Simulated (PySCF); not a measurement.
**Solver options tried on Fr**

The same problem is solved with other solver options, one edit a run.

Program: PySCF 2.14.0. Level of theory: method and basis as typed in the scripts. These are calculated values, not measurements.

4 further runs of the same task are left out: 1 for a known fault of the program, 3 that didn't finish.

## (1) The atom

Fr: 1 atom, charge 0, spin multiplicity 2.

## (2) The base run

The input, input.py:

```python
from pyscf import gto, scf, mp

mol = gto.M(
    atom='Fr 0 0 0',
    basis='crenbl',
    ecp={'Fr': 'crenbl'},
    charge=0,
    spin=1,
    symmetry=True,
    verbose=3,
)
mf = scf.UHF(mol)
mf.kernel()
mp.MP2(mf).kernel()
mf.dip_moment()
print('orbital energies (hartree):', [e[max(0, n-3):n+3].round(4) for e, n in zip(mf.mo_energy, mol.nelec)])
```

On the command line:

```
> OMP_NUM_THREADS=1 python input.py
```

The log of this run is left out.

It gives: E(SCF) = -18.941047 Eh, E(MP2) − E(SCF) = -0.12070 Eh, ⟨S²⟩ = 0.751.

## (3) Point-group symmetry off

Run 1 changes point-group symmetry: on → off.

input.py: that of step 2 with these lines changed.

```diff
@@ -8,3 +8,2 @@
     spin=1,
-    symmetry=True,
     verbose=3,
```

On the command line:

```
> OMP_NUM_THREADS=1 python input.py
```

Output:

```text
WARN: HOMO -0.128617167402476 >= LUMO -0.128617167402476

converged SCF energy = -18.9410465510869  <S^2> = 0.75106686  2S+1 = 2.0010666
E(UMP2) = -19.0617420515949  E_corr = -0.120695500507959
E(SCS-UMP2) = -19.0559466465676  E_corr = -0.114900095480692
Dipole moment(X, Y, Z, Debye): -0.00000,  0.00000,  0.00000
orbital energies (hartree): [array([-0.6233, -0.6233, -0.1322,  0.0248,  0.0248,  0.0248]), array([-0.6214, -0.6214, -0.6214,  0.02  ,  0.0472,  0.0472])]
```

Run time: 0.76 s. Hardware: 1 thread of Intel Xeon Platinum 8488C, shared host.

Result: E(SCF) = -18.941047 Eh (no change), E(MP2) − E(SCF) = -0.12070 Eh, ⟨S²⟩ = 0.751.

## (4) DIIS space 12

Run 2 changes DIIS space: default → 12.

input.py: that of step 2 with these lines changed.

```diff
@@ -12,2 +12,3 @@
 mf = scf.UHF(mol)
+mf.diis_space = 12
 mf.kernel()
```

On the command line:

```
> OMP_NUM_THREADS=1 python input.py
```

Output:

```text
converged SCF energy = -18.9410465510869  <S^2> = 0.75106686  2S+1 = 2.0010666
E(UMP2) = -19.0617420515949  E_corr = -0.120695500507949
E(SCS-UMP2) = -19.0559466465676  E_corr = -0.114900095480681
Dipole moment(X, Y, Z, Debye):  0.00000,  0.00000,  0.00000
orbital energies (hartree): [array([-0.6233, -0.6233, -0.1322,  0.0248,  0.0248,  0.0248]), array([-0.6214, -0.6214, -0.6214,  0.02  ,  0.0472,  0.0472])]
```

Wall time 0.72 s (1 thread of Intel Xeon Platinum 8488C, shared host).

Result: E(SCF) = -18.941047 Eh (no change), E(MP2) − E(SCF) = -0.12070 Eh, ⟨S²⟩ = 0.751.

## (5) Damping 0.95

Run 3 changes damping: none → 0.95.

input.py: that of step 2 with these lines changed.

```diff
@@ -12,2 +12,4 @@
 mf = scf.UHF(mol)
+mf.damp = 0.95
+mf.diis_start_cycle = 8
 mf.kernel()
```

On the command line:

```
> OMP_NUM_THREADS=1 python input.py
```

Output:

```text
converged SCF energy = -18.941046551087  <S^2> = 0.75106686  2S+1 = 2.0010666
E(UMP2) = -19.0617420602609  E_corr = -0.120695509173868
E(SCS-UMP2) = -19.055946653773  E_corr = -0.114900102685965
Dipole moment(X, Y, Z, Debye):  0.00000,  0.00000,  0.00000
orbital energies (hartree): [array([-0.6233, -0.6233, -0.1322,  0.0248,  0.0248,  0.0248]), array([-0.6214, -0.6214, -0.6214,  0.02  ,  0.0472,  0.0472])]
```

Run time: 0.79 s. Hardware: 1 thread of Intel Xeon Platinum 8488C, shared host.

Result: E(SCF) = -18.941047 Eh (no change), E(MP2) − E(SCF) = -0.12070 Eh, ⟨S²⟩ = 0.751.

The script also starts DIIS later, which adds to the count of cycles.

## (6) Convergence threshold 1e-05 hartree

Run 4 changes convergence threshold: default → 1e-05 hartree.

input.py: that of step 2 with these lines changed.

```diff
@@ -12,2 +12,3 @@
 mf = scf.UHF(mol)
+mf.conv_tol = 1e-05
 mf.kernel()
```

On the command line:

```
> OMP_NUM_THREADS=1 python input.py
```

Output:

```text
converged SCF energy = -18.9410464678013  <S^2> = 0.75103712  2S+1 = 2.0010368
E(UMP2) = -19.0617393028658  E_corr = -0.120692835064541
E(SCS-UMP2) = -19.0559456331134  E_corr = -0.114899165312074
Dipole moment(X, Y, Z, Debye):  0.00000,  0.00000,  0.00000
orbital energies (hartree): [array([-0.6233, -0.6233, -0.1322,  0.0248,  0.0248,  0.0248]), array([-0.6214, -0.6214, -0.6214,  0.0199,  0.0472,  0.0472])]
```

Run time: 0.76 s. Hardware: 1 thread of Intel Xeon Platinum 8488C, shared host.

Result: E(SCF) = -18.941046 Eh (no change), E(MP2) − E(SCF) = -0.12069 Eh, ⟨S²⟩ = 0.751.

## (7) Comparison

| run | E(SCF) (hartree) | from base (eV) | after the SCF |
| --- | --- | --- | --- |
| base | -18.941047 | 0 | MP2 correlation -3.284 eV |
| point-group symmetry off | -18.941047 | 0.0000 | MP2 correlation -3.284 eV |
| DIIS space 12 | -18.941047 | 0.0000 | MP2 correlation -3.284 eV |
| damping 0.95 | -18.941047 | 0.0000 | MP2 correlation -3.284 eV |
| convergence threshold 1e-05 hartree | -18.941046 | 0.0000 | MP2 correlation -3.284 eV |

Wall time on 1 thread of Intel Xeon Platinum 8488C, shared host, start-up included: base 0.75 s; point-group symmetry off 0.76 s; DIIS space 12 0.72 s; damping 0.95 0.79 s; convergence threshold 1e-05 hartree 0.76 s.

With point-group symmetry off or DIIS space 12 or damping 0.95 or convergence threshold 1e-05 hartree the SCF ends at the base energy.
